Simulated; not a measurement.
**Scandium, simple cubic: HSE06 after PBE**

Aim: see what exact exchange does to the levels, and what it costs. Spin polarisation is left out. The cell comes from an earlier PBE relaxation. Exact exchange is dear, so the k-mesh is coarse, and PBE is run on the same mesh for comparison.

Program: the unnamed code. Level of theory: DFT, plane waves (420 eV) with PBE-made PAW files, scalar-relativistic; functionals as named at each step. These are calculated values, not measurements.

### 1 Starting point

Symmetry: Pm-3m, No. 221, cubic system. Conventional cell: a = 2.973 Å, b = 2.973 Å, c = 2.973 Å, α = 90.00°, β = 90.00°, γ = 90.00°. Sc (site symmetry m-3m) is surrounded by 6 Sc at 2.97 Å.

Structure file:

```
Sc
1.0
     2.97350    0.00000    0.00000
     0.00000    2.97350    0.00000
     0.00000    0.00000    2.97350
Sc
1
Direct
  0.00000 0.00000 0.00000
```

### 2 PBE on the coarse mesh

The run with PBE.

input.yaml reads:

```yaml
crystal:
  lattice:
    - [2.9734986993, 0.0, 0.0]
    - [0.0, 2.9734986993, 0.0]
    - [0.0, 0.0, 2.9734986993]
  atoms:
    - { symbol: Sc, position: [0.0, 0.0, 0.0] }
hamiltonian:
  xc: pbe
  pseudopotentials:
    kind: paw
    paw:
      Sc: "pseudopotentials/Sc.paw"
basis:
  ecutwfc: 420
  fft_grid_basis: typed
kpoints:
  mp_grid: { grid: [6, 6, 6], shift: [0, 0, 0] }
magnetization:
  spin_polarized: false
scf:
  occupations: { method: fermi_dirac, width: 0.1 }
```

Run with:

```bash
$ dft run input.yaml --threads 4 --pin off --max-ram 8192MiB --backend cpu --events-out ev --progress --plain --runs-dir out
```

The program printed:

```text
Warning: RAYON_NUM_THREADS=4 ignored (pool sized by the plan → 4); use --threads N
Engine: dft, x86_64-unknown-linux-gnu
Pseudopotentials: kind: paw
Pseudopotential: Sc, paw, valence charge 11, recommended cutoff 420 eV (normal), <dir>
Functional definition: PBE
  parameter kappa = 0.804
  parameter beta = 0.06672455060314922
  exchange = pbe_x(kappa = kappa, mu = beta*pi^2/3)
  correlation = pbe_c(beta = beta)
Crystal: 1 atoms, lattice volume = 26.291 Å³
Basis set: ecut = 420 eV, 485 PW (Γ)
Bands: 10, of which v1, the nominal top of the filled ones, is band 6 counted from 1 (5 counted from 0)
Symmetry: 48 space group operations
Space group: Pm-3m (ITA 221), of the structure as read, at distance tolerance 3.0e-5 Å
k-points: 20 of 216
Non-local potential: Sc, projectors of the file, l = 0: 3, l = 1: 2, l = 2: 3, l = 3: 1
PAW form: soft (Blöchl's): semilocal exchange-correlation on the pseudo side does not see the compensation charge
PAW one-centre angular grid: Sc, 590 points (default); XC on 64 Gauss nodes
Initial density: superposition of atomic densities (neutral atoms: chi_scale 0, normalization atom), corrected by the library's trained network
Initial wavefunctions: pseudopotential atomic-orbital guess
Functional: x = pbe(κ = 0.804, μ = 0.2195149727645171), c = pbe(β = 0.06672455060314922)
SCF iter   1: F=—  HF=-2135.103408 eV  |F-HF|=—  |Δ(HF+E_count)|=         —  Δρ=6.14e-3  dr2=1.02e-2  ethr=1.77e-3  ⟨swp⟩=4.4  Hψ=1069  notcnv=0
preconditioner: auto → none  [metal: Δε(μ)=0.086 eV  Ē_g=3.485 eV  σ=0.100 eV  W_gap=0.20  n_scr=6 (ndim 8)  ℏωp=12.5 eV  f_vac=0.000  D(μ)=2.53/eV (n_scr^D=26)  sad-step TF]
SCF iter   2: F=—  HF=-2135.101534 eV  |F-HF|=—  |Δ(HF+E_count)|=   1.87e-3  Δρ=3.45e-3  dr2=3.26e-3  ethr=9.31e-5  ⟨swp⟩=1.0  Hψ=360  notcnv=0
SCF iter   3: F=—  HF=-2135.100929 eV  |F-HF|=—  |Δ(HF+E_count)|=   6.05e-4  Δρ=3.99e-4  dr2=5.25e-5  ethr=2.97e-5  ⟨swp⟩=1.9  Hψ=231  notcnv=0
SCF iter   4: F=—  HF=-2135.100931 eV  |F-HF|=—  |Δ(HF+E_count)|=   1.61e-6  Δρ=1.26e-4  dr2=4.47e-6  ethr=4.78e-7  ⟨swp⟩=2.9  Hψ=324  notcnv=0
iter 5 did not close the SCF: its close was put off for the readings that it lacked (scf_convergence_deferred on its scf_iter line)
SCF iter   5: F=-2135.100930 eV  HF=-2135.100930 eV  |F-HF|=1.78e-8  |Δ(HF+E_count)|=   6.54e-7  Δρ=1.17e-5  dr2=2.35e-8  ethr=4.06e-8  ⟨swp⟩=3.0  Hψ=340  notcnv=0
SCF iter   6: F=-2135.100930 eV  HF=-2135.100930 eV  |F-HF|=1.89e-10  |Δ(HF+E_count)|=   2.06e-8  Δρ=1.09e-6  dr2=1.99e-10  ethr=2.14e-10  ⟨swp⟩=1.0  Hψ=522  notcnv=0
SCF 1 converged in 6 iterations: F = -2135.100930 eV  dr2 = 1.99e-10
SCF converged after 6 iterations
Free energy (F): -2135.100930 eV
Harris-Foulkes:  -2135.100930 eV  (|F-HF|=1.89e-10)
Internal energy: -2135.020441 eV  (E = F + TS)
E sigma→0 (E₀):  -2135.060685 eV
Entropy (-TS):   -0.080489 eV (-80.489 meV/atom)
Fermi energy:    8.674276 eV
--- Per-component energies (eV) ---
  E_band       = -177.557542
  E_kinetic    = 260.717696
  E_local      = -901.409567  (includes V_loc(G=0)·N_el)
  E_nonlocal   = 85.043923
  E_hartree    = 311.778918
  E_xc         = -103.707306
  E_vxc        = -128.327567  (∫ρ·V_xc dr)
  E_paw        = -956.169931  (= ΣΔE_a)
  E_vpaw       = -117.140049  (= ΣTr[D̂ρ^β])
  E_aug_tail   = 0.000011  (compensation charges beyond the density's cutoff)
  E_ewald      = -831.274185
  E_smearing   = -0.080489  (= −TS)
  E_closure    = 0.000000  (closes the sum)
  Σ components = -2135.100930   (vs F -2135.100930, Δ=0.00e0)
```

Wall time 0.36 s (4 threads of Intel Xeon Platinum 8259CL at 2.50GHz (Skylake/Cascade Lake), shared host); peak memory 0.31 GiB.

### 3 HSE06 on the coarse mesh

The run with HSE06.

Changes to input.yaml since step 2:

```diff
@@ -8,3 +8,3 @@
 hamiltonian:
-  xc: pbe
+  xc: hse06
   pseudopotentials:
```

Run with:

```bash
$ dft run input.yaml --threads 4 --pin off --max-ram 8192MiB --backend cpu --events-out ev --progress --plain --runs-dir out
```

The program printed:

```text
Warning: RAYON_NUM_THREADS=4 ignored (pool sized by the plan → 4); use --threads N
[... 3 set-up lines as earlier in the session ...]
Functional definition: HSE06
  parameter a = 0.25
  parameter omega = 0.11/bohr
  exchange = pbe_x - a*pbe_x_sr(omega) + a*exact_x_sr(omega)
  correlation = pbe_c
Crystal: 1 atoms, lattice volume = 26.291 Å³
Basis set: ecut = 420 eV, 485 PW (Γ)
Bands: 10, of which v1, the nominal top of the filled ones, is band 6 counted from 1 (5 counted from 0)
[... 2 set-up lines as earlier in the session ...]
k-points: 20 of 216
[... 2 set-up lines as earlier in the session ...]
PAW frozen core: Sc, regenerated for the run's functional, and the local potential with it (the file was generated under x = pbe(κ = 0.804, μ = 0.2195149727645171), c = pbe(β = 0.06672455060314922))
[... 3 set-up lines as earlier in the session ...]
Functional: x = pbe(κ = 0.804, μ = 0.2195149727645171), c = pbe(β = 0.06672455060314922), warm-up for x = pbe(κ = 0.804, μ = 0.2195149727645171) + 0.25 (exact − pbe) at short range (hse, ω = 0.20786987370883472 Å⁻¹), c = pbe(β = 0.06672455060314922); HSE06 as pw.x's `hse` composes it (authors' and Libxc's form: `xc: wpbeh`)
SCF iter   1: F=—  HF=-2135.089550 eV  |F-HF|=—  |Δ(HF+E_count)|=         —  Δρ=7.22e-3  dr2=1.64e-2  ethr=1.77e-3  ⟨swp⟩=5.5  Hψ=741  notcnv=0
preconditioner: auto → none  [metal: Δε(μ)=0.087 eV  Ē_g=3.510 eV  σ=0.100 eV  W_gap=0.21  n_scr=6 (ndim 8)  ℏωp=12.5 eV  f_vac=0.000  D(μ)=2.54/eV (n_scr^D=26)  sad-step TF]
SCF iter   2: F=—  HF=-2135.087680 eV  |F-HF|=—  |Δ(HF+E_count)|=   1.87e-3  Δρ=3.92e-3  dr2=4.75e-3  ethr=1.49e-4  ⟨swp⟩=2.2  Hψ=398  notcnv=0
iter 3 solved again at ethr=2.25e-6 eV; its pass at ethr=4.32e-5 eV (dr2=2.47e-4 eV) is discarded
SCF iter   3: F=—  HF=-2135.101546 eV  |F-HF|=—  |Δ(HF+E_count)|=   1.39e-2  Δρ=7.63e-4  dr2=2.48e-4  ethr=2.25e-6  ⟨swp⟩=2.4  Hψ=757  notcnv=0
SCF iter   4: F=—  HF=-2135.101505 eV  |F-HF|=—  |Δ(HF+E_count)|=   4.12e-5  Δρ=2.05e-4  dr2=1.45e-5  ethr=2.25e-6  ⟨swp⟩=3.0  Hψ=367  notcnv=0
SCF iter   5: F=—  HF=-2135.101505 eV  |F-HF|=—  |Δ(HF+E_count)|=   5.80e-8  Δρ=7.05e-5  dr2=1.63e-6  ethr=1.32e-7  ⟨swp⟩=4.0  Hψ=433  notcnv=0
SCF iter   6: F=—  HF=-2135.101505 eV  |F-HF|=—  |Δ(HF+E_count)|=   4.95e-7  Δρ=2.31e-5  dr2=1.70e-7  ethr=1.48e-8  ⟨swp⟩=3.1  Hψ=380  notcnv=0
SCF iter   7: F=—  HF=-2135.101505 eV  |F-HF|=—  |Δ(HF+E_count)|=   4.73e-8  Δρ=1.88e-6  dr2=1.38e-9  ethr=1.54e-9  ⟨swp⟩=4.0  Hψ=437  notcnv=0
SCF iter   8: F=-2135.101505 eV  HF=-2135.101505 eV  |F-HF|=5.18e-11  |Δ(HF+E_count)|=  1.86e-11  Δρ=5.27e-7  dr2=8.84e-11  ethr=1.25e-11  ⟨swp⟩=3.5  Hψ=434  notcnv=0
SCF 1 converged in 8 iterations: F = -2135.101505 eV  dr2 = 8.84e-11
Initial density: handed on by an earlier stage of this run
Initial wavefunctions: those handed on with the density
Functional: x = pbe(κ = 0.804, μ = 0.2195149727645171) + 0.25 (exact − pbe) at short range (hse, ω = 0.20786987370883472 Å⁻¹), c = pbe(β = 0.06672455060314922); HSE06 as pw.x's `hse` composes it (authors' and Libxc's form: `xc: wpbeh`)
Exchange kernel: α = 0.2500, screened, ω = 0.2079 Å⁻¹, Wigner–Seitz truncation, v(0) = 1041.9834 eV·Å³, q-mesh 6×6×6, nearest image of the exchange supercell L = 17.84 Å, pair-density grid 15×15×15, without the augmentation charges, whose exchange is taken in its separable form by FFT convolution over the k-point mesh (sized by the pseudopotential files, 20×20×20 at the most), smooth part of the exact exchange by density-matrix convolution
Frozen-core exchange: fock
iter 1 solved again at ethr=5.41e-4 eV; its pass at ethr=1.00e-1 eV (dr2=5.95e-2 eV) is discarded
SCF iter   1: F=—  HF=-2135.025458 eV  |F-HF|=—  |Δ(HF+E_count)|=         —  Δρ=1.50e-2  dr2=9.57e-2  ethr=5.41e-4  ⟨swp⟩=4.2  Hψ=994  notcnv=0
eigensolver tolerance schedule calibrated: the retry pair's looser diagonalisation under-reported the residual by θ = 0.32 (0.14/decade); ethr = c·dr2/N_el runs at the constant in force after the calibration composes with the one it found (an armed cap, an earlier calibration), c = 5.2e-2
preconditioner: auto → none  [metal: Δε(μ)=0.154 eV  Ē_g=4.557 eV  σ=0.100 eV  W_gap=0.35  n_scr=6 (ndim 8)  ℏωp=12.5 eV  f_vac=0.000  D(μ)=2.07/eV (n_scr^D=26)]
SCF iter   2: F=—  HF=-2134.989962 eV  |F-HF|=—  |Δ(HF+E_count)|=   3.55e-2  Δρ=2.79e-3  dr2=2.72e-3  ethr=4.07e-4  ⟨swp⟩=4.0  Hψ=630  notcnv=0
SCF iter   3: F=—  HF=-2135.000967 eV  |F-HF|=—  |Δ(HF+E_count)|=   1.10e-2  Δρ=2.09e-3  dr2=1.84e-3  ethr=3.93e-6  ⟨swp⟩=4.9  Hψ=553  notcnv=0
SCF iter   4: F=—  HF=-2135.000341 eV  |F-HF|=—  |Δ(HF+E_count)|=   6.26e-4  Δρ=7.60e-4  dr2=1.53e-4  ethr=3.93e-6  ⟨swp⟩=4.0  Hψ=456  notcnv=0
SCF iter   5: F=—  HF=-2135.000741 eV  |F-HF|=—  |Δ(HF+E_count)|=   4.00e-4  Δρ=3.47e-4  dr2=5.72e-5  ethr=3.57e-7  ⟨swp⟩=4.5  Hψ=458  notcnv=0
SCF iter   6: F=-2135.000723 eV  HF=-2135.000723 eV  |F-HF|=7.77e-9  |Δ(HF+E_count)|=   1.83e-5  Δρ=2.00e-5  dr2=2.79e-6  ethr=2.30e-7  ⟨swp⟩=4.0  Hψ=464  notcnv=0
SCF 2 stopped early in 6 iterations: F = -2135.000723 eV  dr2 = 2.79e-6
hybrid outer 1: dexx = +1.330e-2 eV, tail = 2.58e-5 eV
Exchange kernel: α = 0.2500, screened, ω = 0.2079 Å⁻¹, Wigner–Seitz truncation, v(0) = 1041.9834 eV·Å³, q-mesh 6×6×6, nearest image of the exchange supercell L = 17.84 Å, pair-density grid 15×15×15, without the augmentation charges, whose exchange is taken in its separable form by FFT convolution over the k-point mesh (sized by the pseudopotential files, 20×20×20 at the most), smooth part of the exact exchange by density-matrix convolution
Frozen-core exchange: fock
SCF iter   1: F=—  HF=-2135.000455 eV  |F-HF|=—  |Δ(HF+E_count)|=         —  Δρ=8.24e-5  dr2=1.89e-6  ethr=1.17e-6  ⟨swp⟩=3.4  Hψ=496  notcnv=0
preconditioner: auto → none  [metal: Δε(μ)=0.064 eV  Ē_g=4.427 eV  σ=0.100 eV  W_gap=0.16  n_scr=6 (ndim 8)  ℏωp=12.5 eV  f_vac=0.000  D(μ)=2.07/eV (n_scr^D=26)]
iter 2 solved again at ethr=3.08e-10 eV; its pass at ethr=1.33e-8 eV (dr2=3.39e-8 eV) is discarded
SCF iter   2: F=—  HF=-2135.000455 eV  |F-HF|=—  |Δ(HF+E_count)|=   3.03e-7  Δρ=2.73e-5  dr2=4.76e-7  ethr=3.08e-10  ⟨swp⟩=2.5  Hψ=869  notcnv=0
SCF iter   3: F=—  HF=-2135.000456 eV  |F-HF|=—  |Δ(HF+E_count)|=   1.60e-6  Δρ=2.41e-5  dr2=1.75e-7  ethr=3.08e-10  ⟨swp⟩=4.0  Hψ=516  notcnv=0
SCF iter   4: F=-2135.000457 eV  HF=-2135.000457 eV  |F-HF|=4.73e-9  |Δ(HF+E_count)|=   3.15e-7  Δρ=1.54e-5  dr2=5.94e-8  ethr=3.08e-10  ⟨swp⟩=3.3  Hψ=387  notcnv=0
SCF 3 converged in 4 iterations: F = -2135.000457 eV  dr2 = 5.94e-8
hybrid outer 2: dexx = +2.984e-6 eV, tail = 1.39e-7 eV, Δε = 4.31e-3 eV (about 3.40e-4 eV left of the loop's levels)
hybrid SCF converged: 2 outer / 10 inner (+8 warm-up), last move |dexx| = 2.98e-6 eV, tail = 1.39e-7 eV
Stability not checked: this state was not tested for a lower state beside it, because the functional holds exact exchange (a hybrid, or Hartree-Fock), whose exchange loop this test does not read (fock_operator; see scf.lower_state_search)
Free energy (F): -2135.000457 eV
Frozen-core exchange: fock
Harris-Foulkes:  -2135.000457 eV  (|F-HF|=4.73e-9)
Internal energy: -2134.932975 eV  (E = F + TS)
E sigma→0 (E₀):  -2134.966716 eV
Entropy (-TS):   -0.067482 eV (-67.482 meV/atom)
Fermi energy:    9.009082 eV
--- Per-component energies (eV) ---
  E_band       = -203.666809
  E_kinetic    = 259.943116
  E_local      = -892.866059  (includes V_loc(G=0)·N_el)
  E_nonlocal   = 82.249017
  E_hartree    = 306.116999
  E_xc         = -83.584788
  E_vxc        = -102.453084  (∫ρ·V_xc dr)
  E_exx        = -32.873940  (= α·E_x^exact, valence–valence)
  E_paw        = -942.480556  (= ΣΔE_a)
  E_vpaw       = -97.024065  (= ΣTr[D̂ρ^β])
  E_aug_tail   = 0.000011  (compensation charges beyond the density's cutoff)
  E_ewald      = -831.274185
  E_core_change = -0.162589  (= ΣΔE_core)
  E_smearing   = -0.067482  (= −TS)
  E_closure    = -0.000000  (closes the sum)
  Σ components = -2135.000457   (vs F -2135.000457, Δ=4.55e-13)
--- Band table (eV; the first three rows and the last of 20) ---
  k-point 0: bands = ["-45.4301", "-22.1976", "-22.1976", "-22.1976", "2.6940", "8.4384", "8.4384", "13.4777"]
  k-point 1: bands = ["-45.4140", "-22.3396", "-22.1857", "-22.1857", "3.3195", "8.6483", "8.7665", "12.9537"]
  k-point 2: bands = ["-45.3817", "-22.6136", "-22.1619", "-22.1619", "4.9821", "8.8808", "9.0933", "12.0955"]
  k-point 19: bands = ["-45.2483", "-22.5800", "-22.5800", "-22.5800", "8.5008", "8.5008", "8.5008", "14.4634"]
  guard bands above this table: 2 of the run's 10 bands. The solve was not asked for them (output.publish_guard_bands: true or output.eigenvalues: true publishes all)
```

It took 6.6 s on 4 threads of Intel Xeon Platinum 8259CL at 2.50GHz (Skylake/Cascade Lake), shared host; peak memory 0.92 GiB.

### 4 Side by side

```tsv
functional	gap on the mesh	Fermi energy (eV)	SCF cycles	exchange loops	CPU time
PBE	none (levels filled in part)	8.674	6	-	0.72 s
HSE06	none (levels filled in part)	9.009	18	2	20 s
```

### 5 What came out

| quantity | value |
| --- | --- |
| PBE: gap | none (levels filled in part) |
| HSE06: gap | none (levels filled in part) |
| HSE06: SCF cycles, exchange loops | 18, 2 |
| HSE06: CPU time over that of PBE | 28 |

What this shows: Neither PBE nor HSE06 shows a clean gap on this mesh. The hybrid took 28 times as much CPU time as PBE on the same settings. HSE06 needed 2 outer loops of the exchange operator. The total energies in the logs cannot be compared from one functional to another.
